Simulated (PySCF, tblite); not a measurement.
# C7H12BBr: geometry, infrared bands and NMR shifts

What infrared bands and NMR shifts should C7H12BBr (`CCCCCC#CBBr`) show?

The runs use tblite 0.8.0 and PySCF 2.14.0, with density-fitted response routines of our own; the level of theory stands in each step. All values are computed, except where a source is named. Atoms are numbered from 0 throughout.

## 1. The starting structure

21 atoms, charge 0, multiplicity 1; geometry from: force field or distance geometry start.

Bonds of the start (Å): C0–C1 1.51, C1–C2 1.53, C2–C3 1.52, C3–C4 1.52, C4–C5 1.46, C5–C6 1.21, C6–B7 1.54, B7–Br8 2.00, C0–H9 1.11, C0–H10 1.12, C0–H11 1.11, C1–H12 1.13, C1–H13 1.12, C2–H14 1.11, C2–H15 1.12, C3–H16 1.12, C3–H17 1.13, C4–H18 1.11, C4–H19 1.11, B7–H20 1.17.

## 2. Geometry optimisation with GFN2-xTB

What the job is given:

```
{"job": {"kind": "relax", "xc": "GFN2-xTB", "basis": "xTB"}, "charge": 0, "multiplicity": 1}
C     -3.712300    -0.026600    -0.249900
C     -2.349500    -0.312100     0.331600
C     -1.223200     0.300700    -0.508200
C      0.147800     0.015400     0.076200
C      1.257200     0.626700    -0.760300
C      2.568000     0.336500    -0.188600
C      3.653300     0.100100     0.289500
B      5.030200    -0.205600     0.909700
Br     5.150300    -1.281100     2.592400
H     -3.804300    -0.449700    -1.268100
H     -4.507500    -0.486600     0.386700
H     -3.900900     1.069100    -0.290100
H     -2.306000     0.097300     1.383000
H     -2.200100    -1.419100     0.393700
H     -1.288000    -0.101600    -1.540600
H     -1.384200     1.406700    -0.552900
H      0.201600     0.425900     1.119500
H      0.296000    -1.099300     0.138400
H      1.224300     0.216500    -1.791700
H      1.133200     1.732100    -0.813200
H      6.005300     0.118200     0.342700
```

Started as:

```console
> OMP_NUM_THREADS=1 python probes_run.py task.json out
```

One launch serves the whole session: the jobs run in the order shown.

Output:

```text
step      E/eV     max force
  0    -718.41897    1.716
  1    -718.55493    2.601
  2    -718.61165    2.207
  3    -718.68423    0.595
  4    -718.70364    0.257
  5    -718.70824    0.209
  6    -718.71141    0.131
  7    -718.71298    0.119
  8    -718.71401    0.072
  9    -718.71463    0.058
 10    -718.71511    0.052
 11    -718.71544    0.054
 12    -718.71572    0.037
 13    -718.71599    0.034
 14    -718.71621    0.028
 15    -718.71635    0.031
 16    -718.71643    0.028
 17    -718.71651    0.024
 18    -718.71662    0.028
 19    -718.71675    0.029
 20    -718.71689    0.029
 21    -718.71703    0.027
 22    -718.71717    0.026
 23    -718.71729    0.025
 24    -718.71737    0.016
 25    -718.71743    0.017
 26    -718.71748    0.014
 27    -718.71753    0.015
 28    -718.71757    0.014
 29    -718.71759    0.010
```

Along the way:

| step | energy from step 0 (eV) | largest force (eV/Å) |
| --- | --- | --- |
| 0 | 0.0000 | 1.7163 |
| 1 | -0.1360 | 2.6014 |
| 2 | -0.1927 | 2.2067 |
| 3 | -0.2653 | 0.5946 |
| 4 | -0.2847 | 0.2571 |
| 5 | -0.2893 | 0.2090 |
| 6 | -0.2924 | 0.1307 |
| 7 | -0.2940 | 0.1186 |
| 8 | -0.2950 | 0.0721 |
| 9 | -0.2957 | 0.0582 |
| 10 | -0.2961 | 0.0519 |
| 11 | -0.2965 | 0.0538 |
| 12 | -0.2968 | 0.0371 |
| 13 | -0.2970 | 0.0336 |
| 14 | -0.2972 | 0.0284 |
| 15 | -0.2974 | 0.0306 |
| 16 | -0.2975 | 0.0279 |
| 17 | -0.2975 | 0.0241 |
| 18 | -0.2977 | 0.0279 |
| 19 | -0.2978 | 0.0287 |
| 20 | -0.2979 | 0.0289 |
| 21 | -0.2981 | 0.0266 |
| 22 | -0.2982 | 0.0262 |
| 23 | -0.2983 | 0.0253 |
| 24 | -0.2984 | 0.0163 |
| 25 | -0.2985 | 0.0169 |
| 26 | -0.2985 | 0.0145 |
| 27 | -0.2986 | 0.0150 |
| 28 | -0.2986 | 0.0140 |
| 29 | -0.2986 | 0.0095 |

Distances of close pairs at the start and the end, largest changes first:

| bond | before (Å) | after (Å) | change (Å) |
| --- | --- | --- | --- |
| B7–Br8 | 2.001 | 1.876 | -0.125 |
| C6–B7 | 1.541 | 1.491 | -0.049 |
| C1–H12 | 1.129 | 1.092 | -0.037 |
| C3–H17 | 1.126 | 1.093 | -0.034 |
| C0–H10 | 1.118 | 1.087 | -0.030 |
| C3–H16 | 1.122 | 1.093 | -0.030 |
| C1–H13 | 1.119 | 1.092 | -0.026 |
| C2–H15 | 1.119 | 1.093 | -0.025 |

The next job starts from the end point, and lists it.

## 3. Harmonic vibrations with GFN2-xTB

What the job is given:

```
{"job": {"kind": "ir", "xc": "GFN2-xTB", "basis": "xTB"}, "charge": 0, "multiplicity": 1}
C     -3.718588    -0.023421    -0.250544
C     -2.344066    -0.313934     0.338299
C     -1.222990     0.300419    -0.495995
C      0.149153     0.001084     0.101083
C      1.272721     0.616417    -0.740646
C      2.575264     0.334724    -0.190556
C      3.665639     0.091405     0.276679
B      4.991457    -0.225234     0.881674
Br     5.070042    -1.200934     2.481769
H     -3.798317    -0.429922    -1.256399
H     -4.497692    -0.470374     0.362079
H     -3.894975     1.048819    -0.301107
H     -2.293452     0.082483     1.354914
H     -2.195799    -1.394523     0.398066
H     -1.272376    -0.095738    -1.513966
H     -1.367783     1.382653    -0.554052
H      0.201093     0.397355     1.117927
H      0.294423    -1.080155     0.161122
H      1.232277     0.223355    -1.761834
H      1.145148     1.702434    -0.798154
H      5.999901     0.116566     0.389171
```

Output:

```text
mode    cm-1     km/mol
  1      18.9      1.04
  2      29.8      1.04
  3      43.5      0.64
  4      97.9      0.11
  5      98.3      0.37
  6     118.9      0.27
  7     181.7      3.77
  8     197.4      1.57
  9     231.2      0.01
 10     288.2      1.50
 11     358.5      0.02
 12     373.1      2.99
 13     389.9      5.51
 14     499.4      0.42
 15     660.7    119.12
 16     664.0      7.75
 17     765.5     11.53
 18     787.2      1.46
 19     825.0     62.88
 20     861.9      2.19
 21     945.0      5.34
 22     967.6      0.12
 23    1026.7     60.23
 24    1050.9     73.54
 25    1078.3      0.59
 26    1090.1      6.29
 27    1107.2      0.74
 28    1129.5      4.77
 29    1204.3      0.17
 30    1218.9     53.13
 31    1241.9      0.06
 32    1248.6     12.24
 33    1279.2      0.30
 34    1287.2      0.15
 35    1306.8      5.39
 36    1353.7      1.65
 37    1376.4      0.98
 38    1417.5      1.00
 39    1433.0      7.95
 40    1493.7      0.11
 41    1497.3      0.08
 42    1500.2      0.51
 43    1504.6      2.92
 44    1507.2      1.56
 45    2292.3    413.92
 46    2621.2    102.03
 47    2931.2     11.74
 48    2948.5     15.57
 49    2952.5      5.80
 50    2969.1      5.79
 51    2970.1     17.47
 52    2977.8    126.55
 53    2981.7      4.29
 54    2989.9     85.98
 55    3031.5     59.68
 56    3034.9     50.46
 57    3041.5     36.71
```

Which atoms move in the most intense modes:

| cm⁻¹ | km/mol | atoms |
| --- | --- | --- |
| 661 | 119.1 | H20 57 %, B7 36 % |
| 825 | 62.9 | B7 36 %, C4 31 %, H20 16 % |
| 1027 | 60.2 | H20 47 %, C4 15 %, C3 14 % |
| 1051 | 73.5 | H20 26 %, C3 18 %, C4 16 % |
| 2292 | 413.9 | C5 51 %, C6 47 % |
| 2621 | 102.0 | H20 92 % |
| 2978 | 126.5 | H17 28 %, H16 27 %, H12 10 % |
| 2990 | 86.0 | H16 33 %, H17 32 %, H12 12 %, H13 12 % |

## 4. Shielding tensors: PBE0/pcSseg-1

Settings changed since step 3:

```diff
@@ -1,2 +1,2 @@
-{"job": {"kind": "ir", "xc": "GFN2-xTB", "basis": "xTB"}, "charge": 0, "multiplicity": 1}
+{"job": {"kind": "nmr", "xc": "PBE0", "basis": "pcSseg-1"}, "charge": 0, "multiplicity": 1}
 C     -3.718588    -0.023421    -0.250544
```

Level: GIAO PBE0/pcSseg-1 NMR shielding, non-relativistic, gas phase.

Output:

```text
coarse grid: 78440 points
cycle   1  E = -2871.9096822211  dE = -2.654e-01  |g| = 8.168e-01  |ddm| = 4.516e+00
cycle   2  E = -2871.9004183419  dE =  9.264e-03  |g| = 6.189e-01  |ddm| = 1.051e+00
cycle   3  E = -2871.9596095702  dE = -5.919e-02  |g| = 2.550e-01  |ddm| = 6.736e-01
cycle   4  E = -2871.9721854774  dE = -1.258e-02  |g| = 1.174e-01  |ddm| = 2.532e-01
cycle   5  E = -2871.9757575057  dE = -3.572e-03  |g| = 1.287e-02  |ddm| = 1.025e-01
cycle   6  E = -2871.9757975267  dE = -4.002e-05  |g| = 3.079e-03  |ddm| = 1.328e-02
cycle   7  E = -2871.9757997110  dE = -2.184e-06  |g| = 8.366e-04  |ddm| = 3.252e-03
final grid: 167208 points
cycle   8  E = -2871.9758296529  dE =  3.775e-08  |g| = 9.970e-04  |ddm| = 2.912e-03
cycle   9  E = -2871.9758292840  dE =  3.690e-07  |g| = 1.531e-03  |ddm| = 2.109e-03
cycle  10  E = -2871.9758298651  dE = -5.811e-07  |g| = 4.289e-04  |ddm| = 1.412e-03
cycle  11  E = -2871.9758299100  dE = -4.490e-08  |g| = 1.878e-05  |ddm| = 3.030e-04
cycle  12  E = -2871.9758299100  dE = -7.913e-11  |g| = 6.219e-06  |ddm| = 2.693e-05
converged SCF energy = -2871.9758299100

GIAO shielding tensors (ppm)
atom      isotropic    diamagn.    paramagn.     s11        s22        s33       span
  0 C      169.795     243.759     -73.964    158.367    163.151    187.868     29.501
  1 C      158.459     246.733     -88.274    146.059    156.808    172.509     26.450
  2 C      148.970     252.074    -103.104    129.606    144.398    172.906     43.300
  3 C      151.007     252.389    -101.381    129.982    148.548    174.491     44.509
  4 C      161.608     253.484     -91.876    147.383    159.052    178.390     31.008
  5 C       39.687     264.811    -225.124    -25.090     -9.868    154.018    179.108
  6 C       88.394     258.790    -170.396     -4.016      3.097    266.101    270.117
  7 B       42.398     190.545    -148.148     -2.198     10.400    118.991    121.189
  8 Br    2001.411    3124.557   -1123.146   1140.818   2053.117   2810.298   1669.480
  9 H       30.756      28.018       2.738     26.548     29.039     36.680     10.132
 10 H       30.406      25.985       4.421     25.660     27.631     37.927     12.267
 11 H       30.756      27.953       2.803     26.548     29.040     36.681     10.133
 12 H       30.321      32.146      -1.825     25.274     30.743     34.945      9.672
 13 H       30.325      32.213      -1.888     25.281     30.755     34.940      9.659
 14 H       30.546      34.480      -3.934     25.977     31.599     34.062      8.085
 15 H       30.540      34.408      -3.868     25.983     31.577     34.060      8.077
 16 H       29.987      35.077      -5.090     25.346     31.047     33.569      8.223
 17 H       30.000      35.146      -5.146     25.353     31.086     33.559      8.206
 18 H       29.098      30.217      -1.120     23.840     29.488     33.965     10.125
 19 H       29.095      30.014      -0.919     23.885     29.448     33.952     10.067
 20 H       25.141      26.475      -1.334     23.212     23.729     28.481      5.269
```

Wall time 75 s (1 thread of Arm Neoverse V1, shared host); peak memory 1.1 GiB.

The references, computed at this level on geometries of the same kind, shield at (ppm): ¹H TMS 31.72, ¹³C TMS 186.9, ¹¹B BF3·OEt2 100.1, ⁷⁹Br HBr 2622. Their shielding less the atom's gives the shift. The references are single molecules in the gas phase. Atoms listed in one row are averaged.

| atoms | environment | σ (ppm) | δ (ppm) | δ scaled to CDCl3 |
| --- | --- | --- | --- | --- |
| C5 | alkyne carbon | 39.7 | 147.2 | 141.8 |
| C6 | alkyne carbon | 88.4 | 98.5 | 94.3 |
| C2 | sp3 CH2 | 149.0 | 38.0 | 35.1 |
| C3 | sp3 CH2 | 151.0 | 35.9 | 33.1 |
| C1 | sp3 CH2 | 158.5 | 28.5 | 25.9 |
| C4 | propargylic sp3 CH2 | 161.6 | 25.3 | 22.8 |
| C0 | methyl carbon | 169.8 | 17.1 | 14.8 |
| H20 | hydrogen on a boron bonded to C, Br | 25.14 | 6.58 | – |
| H18, H19 | hydrogen on a propargylic sp3 CH2 | 29.10 | 2.62 | 2.58 |
| H16, H17 | hydrogen on an sp3 CH2 | 29.99 | 1.72 | 1.73 |
| H12, H13 | hydrogen on an sp3 CH2 | 30.32 | 1.39 | 1.42 |
| H14, H15 | hydrogen on an sp3 CH2 | 30.54 | 1.17 | 1.21 |
| H9, H10, H11 | hydrogen on a methyl carbon | 30.64 | 1.08 | 1.12 |
| B7 | boron bonded to C, Br, H | 42.4 | 57.7 | – |
| Br8 | bromine bonded to B | 2001 | 621 | – |

The scaled column applies a straight-line fit of computed shieldings to shifts measured in CDCl3, with any fitted terms for Cl, Br or S neighbours (root-mean-square error 0.16 ppm for H, 1.9 ppm for C).

The run also stored atomic charges by several schemes (e):

| atoms | Mulliken | IAO | Hirshfeld | ESP fit |
| --- | --- | --- | --- | --- |
| C0 | -0.25 | -0.42 | -0.12 | -0.35 |
| C1 | -0.27 | -0.24 | -0.06 | 0.26 |
| C2 | -0.25 | -0.25 | -0.07 | 0.03 |
| C3 | -0.25 | -0.24 | -0.06 | 0.07 |
| C4 | -0.17 | -0.27 | -0.05 | 0.05 |
| C5 | -0.01 | 0.04 | 0.01 | -0.04 |
| C6 | -0.29 | -0.19 | -0.15 | -0.26 |
| B7 | 0.29 | -0.01 | 0.12 | 0.25 |
| Br8 | -0.20 | 0.02 | -0.04 | -0.11 |

Mayer bond orders: C0–C1 1.07, C1–C2 1.03, C2–C3 1.05, C3–C4 1.04, C4–C5 1.15, C5–C6 2.48, C6–B7 1.17, B7–Br8 1.13.

The fields below are evaluated on a grid from the run's orbitals.

Frontier orbitals at PBE0/pcSseg-1, with the share of their density that lies nearest to each atom:

| orbital | energy (eV) | lies on |
| --- | --- | --- |
| HOMO | -7.71 | C5, C6 about 35 % each; Br8 10 % |
| LUMO | -2.00 | B7 44 %; C5 21 %; Br8 12 % |

ELF in a plane through or near 11 of the atoms.

Values, 10 rows by 14 columns:
```
0.00 0.00 0.00 0.00 0.00 0.00 0.00 0.00 0.00 0.00 0.00 0.00 0.00 0.00
0.00 0.00 0.00 0.00 0.00 0.00 0.00 0.00 0.00 0.00 0.00 0.00 0.00 0.00
0.00 0.00 0.00 0.00 0.01 0.01 0.07 0.00 0.01 0.00 0.00 0.00 0.00 0.00
0.00 0.00 0.32 0.02 0.53 0.26 0.69 0.02 0.20 0.01 0.03 0.00 0.00 0.00
0.00 0.66 1.00 0.30 0.75 0.17 0.41 0.62 0.39 0.06 0.54 0.02 0.00 0.00
0.00 0.10 0.95 0.43 0.34 0.69 0.43 0.55 0.92 0.87 0.30 0.21 0.00 0.00
0.00 0.07 0.60 0.81 0.06 0.10 0.15 0.12 0.52 0.43 0.99 0.93 0.00 0.00
0.00 0.50 0.35 0.34 0.50 0.00 0.01 0.00 0.06 0.04 0.13 0.02 0.00 0.00
0.00 0.13 0.71 0.79 0.34 0.00 0.00 0.00 0.00 0.00 0.00 0.00 0.00 0.00
0.00 0.00 0.04 0.07 0.00 0.00 0.00 0.00 0.00 0.00 0.00 0.00 0.00 0.00
```
The map spans 17.2 Å across and 9.7 Å up, centred on the molecule. Atoms in the plane (x, y in Å): C0 (3.7, -0.2), C1 (2.3, -0.7), C2 (1.3, 0.4), C3 (-0.2, -0.1), C4 (-1.2, 1.1), C5 (-2.5, 0.6), C6 (-3.7, 0.2), B7 (-5.1, -0.4), Br8 (-5.3, -2.2), H10 (4.4, -1.0), H20 (-6.0, 0.3).

log10 of the density (e/Å³) in the same plane.

Ten even steps from ' ' (-4.0) to '@' (2.6):
```
                                                        
                                                        
                                                        
                    ....::....                          
              ....::::------::::::....                  
        ......::::----====--::----::......              
    ..::::::::--======++++==--====--::::::::..          
    ::--==----==++++++****++==++++==--------::          
  ..::==++++==++************++****++==++++==::..        
  ..--==**++++**##****++**********++++****==--..        
  ..::==++**##****++++==++##**++******##**++--::        
    ::--++++**++++====--++**++==**%%******++--::        
  ..::==++**++====------========++**++++++++--::        
  ..--==**##**++--::::::--------==++========--..        
  ..--==**@@##++--::......::::::------::::::..          
  ..--==++##**++--..      ......::::::......            
    ::--==++++==--..            ......                  
    ..----====--::                                      
      ..::::::::..                                      
        ......                                          
```
The map spans 17.2 Å across and 9.7 Å up, centred on the molecule. Atoms in the plane (x, y in Å): C0 (3.7, -0.2), C1 (2.3, -0.7), C2 (1.3, 0.4), C3 (-0.2, -0.1), C4 (-1.2, 1.1), C5 (-2.5, 0.6), C6 (-3.7, 0.2), B7 (-5.1, -0.4), Br8 (-5.3, -2.2), H10 (4.4, -1.0), H20 (-6.0, 0.3).

On the surface of density 0.002 e/bohr³ the electrostatic potential runs from -0.68 V near C6 to 1.00 V near H18.

## 5. Results

| quantity | value |
| --- | --- |
| strongest single infrared mode (GFN2-xTB) | 2292 cm⁻¹, 414 km/mol |
| zero-point energy (GFN2-xTB) | 107.9 kcal/mol |
| ¹³C shifts against TMS (PBE0/pcSseg-1) | 147.2, 98.5, 38.0, 35.9, 28.5, 25.3, 17.1 ppm |
| ¹H shifts against TMS (PBE0/pcSseg-1, means over atoms taken as alike) | 6.58, 2.62, 1.72, 1.39, 1.17, 1.08 ppm |
| ¹¹B shifts against BF3·OEt2 (PBE0/pcSseg-1) | 57.7 ppm |
| ⁷⁹Br shifts against HBr (PBE0/pcSseg-1) | 621 ppm |
| surface potential, least and greatest | -0.68 V and 1.00 V |

**Reading.** Relaxing lowered the energy by 0.299 eV in 29 steps; the close pair that moved most is B7–Br8, from 2.001 to 1.876 Å. No mode is imaginary among the 57: a minimum at this level. The strongest single mode, at 2292 cm⁻¹, moves mainly C5 and C6. Unscaled tight-binding wavenumbers are off by several per cent, some by more. Its intensities can rank the bands wrongly. At PBE0/pcSseg-1: Shielding is most anisotropic at Br8 (span 1669 ppm, paramagnetic term -1123 ppm). By nearest atom (PBE0/pcSseg-1), the HOMO sits on C5, C6 about 35 % each; Br8 10 % and the LUMO on B7 44 %; C5 21 %. Spin-orbit coupling is left out, which matters for shieldings and couplings at and beside the heavy atoms.
